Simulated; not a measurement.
# SiH (SMILES [SiH]): USVWN5/def2-TZVPPD

What is the electronic atomisation energy of SiH at USVWN5/def2-TZVPPD? 

Program for the calculation: unnamed code.

### Step 1. Starting point

SiH: 2 atoms, total charge 0, spin state doublet. As SMILES, `[SiH]`. Geometry: relaxed at PBE0-D4/def2-TZVP.

Bond lengths: Si1–H2 1.532 Å.

### Step 2. The energy at USVWN5/def2-TZVPPD

Input file run.yaml:

```yaml
crystal:
  periodic: [false, false, false]
  atoms:
    - {symbol: Si, position_ang: [0.000000, 0.000000, -0.007580]}
    - {symbol: H, position_ang: [-0.000000, -0.000000, 1.524140]}
basis:
  gaussian: {orbitals: def2-TZVPPD.json}
output: {orbitals: {seedname: orbitals}}
hamiltonian: {xc: {name: SVWN5}}
accuracy: high
magnetization: {spin_polarized: true, initial_magnetization: 1}
```

The basis set def2-TZVPPD is read from a file made from the Basis Set Exchange's data (not shown).

Launch:

```console
$ dft run run.yaml --threads 1 --pin off --max-ram 3480MiB --events-out events.jsonl --progress --plain --runs-dir runs
```

The program printed:

```text
Warning: RAYON_NUM_THREADS=1 ignored (pool sized by the plan → 1); use --threads N
Functional definition: SVWN5
  name "SVWN5"
  exchange = slater_x
  correlation = vwn5_c
821 factors; integrals over basis functions are off by at most 3.9e-9 eV
mean field evaluation 1: about -7858.5213 eV, gradient 7.8e0 eV
mean field evaluation 2: about -7858.6601 eV, gradient 6.4e0 eV
mean field evaluation 4: about -7858.9925 eV, gradient 2.2e0 eV
mean field evaluation 8: about -7859.0356 eV, gradient 5.2e-1 eV
mean field evaluation 16: about -7859.0363 eV, gradient 4.6e-5 eV
mean field evaluation 32: about -7859.0363 eV, gradient 1.6e-8 eV
mean field -7859.03632283 eV, -288.8142578179 hartree, gradient 8.9e-8 eV, S^2 0.752204; 3 other end points of the search recorded, 0 dependent functions left out
reference -7859.03632505 eV, -288.8142578995 hartree; 8, 7 occupied and 57, 58 virtual orbitals, 821 factors
Total energy: -7859.03632505 eV, -288.8142578995 hartree
```

It took 1.3 s on 1 thread of Arm Neoverse V2, shared host; peak memory 0.12 GiB.

### Step 3. The H atom, same level

Input file run.yaml:

```yaml
basis:
  gaussian:
    orbitals: def2-TZVPPD.json
crystal:
  periodic: [false, false, false]
  atoms:
    - {symbol: H, position_ang: [0.000000, 0.000000, 0.000000]}
total_charge: 0
magnetization:
  spin_polarized: true
  initial_magnetization: 1
hamiltonian:
  xc: {name: SVWN5}
accuracy: high
```

The basis set def2-TZVPPD is read from a file made from the Basis Set Exchange's data (not shown).

Run the same way, it converges to -0.47834 Eh (log not shown).

### Step 4. The Si atom at the same level

Input file in.yaml:

```yaml
crystal:
  periodic: [false, false, false]
  atoms:
    - {symbol: Si, position_ang: [0.000000, 0.000000, 0.000000]}
basis:
  gaussian: {orbitals: def2-TZVPPD.json}
magnetization: {spin_polarized: true, initial_magnetization: 2}
hamiltonian: {xc: {name: SVWN5}}
accuracy: high
```

The basis set def2-TZVPPD is read from a file made from the Basis Set Exchange's data (not shown).

Run the same way, it converges to -288.20762 Eh (log not shown).

### Step 5. Summary of results

Level: USVWN5/def2-TZVPPD.

| quantity | value |
| --- | --- |
| molecule: total energy | -288.81426 Eh |
| molecule: HOMO energy (highest over α and β) | -4.44 eV |
| molecule: LUMO energy (lowest over α and β) | -4.42 eV |
| molecule: ⟨S²⟩ | 0.752 |
| H atom: total energy | -0.47834 Eh |
| H atom: ⟨S²⟩ | 0.750 |
| Si atom: total energy | -288.20762 Eh |
| Si atom: ⟨S²⟩ | 2.002 |
| electronic atomisation energy | 3.491 eV |

Taking the molecule apart into free atoms costs 3.49 eV (81 kcal/mol), before zero-point energy and without spin-orbit coupling.
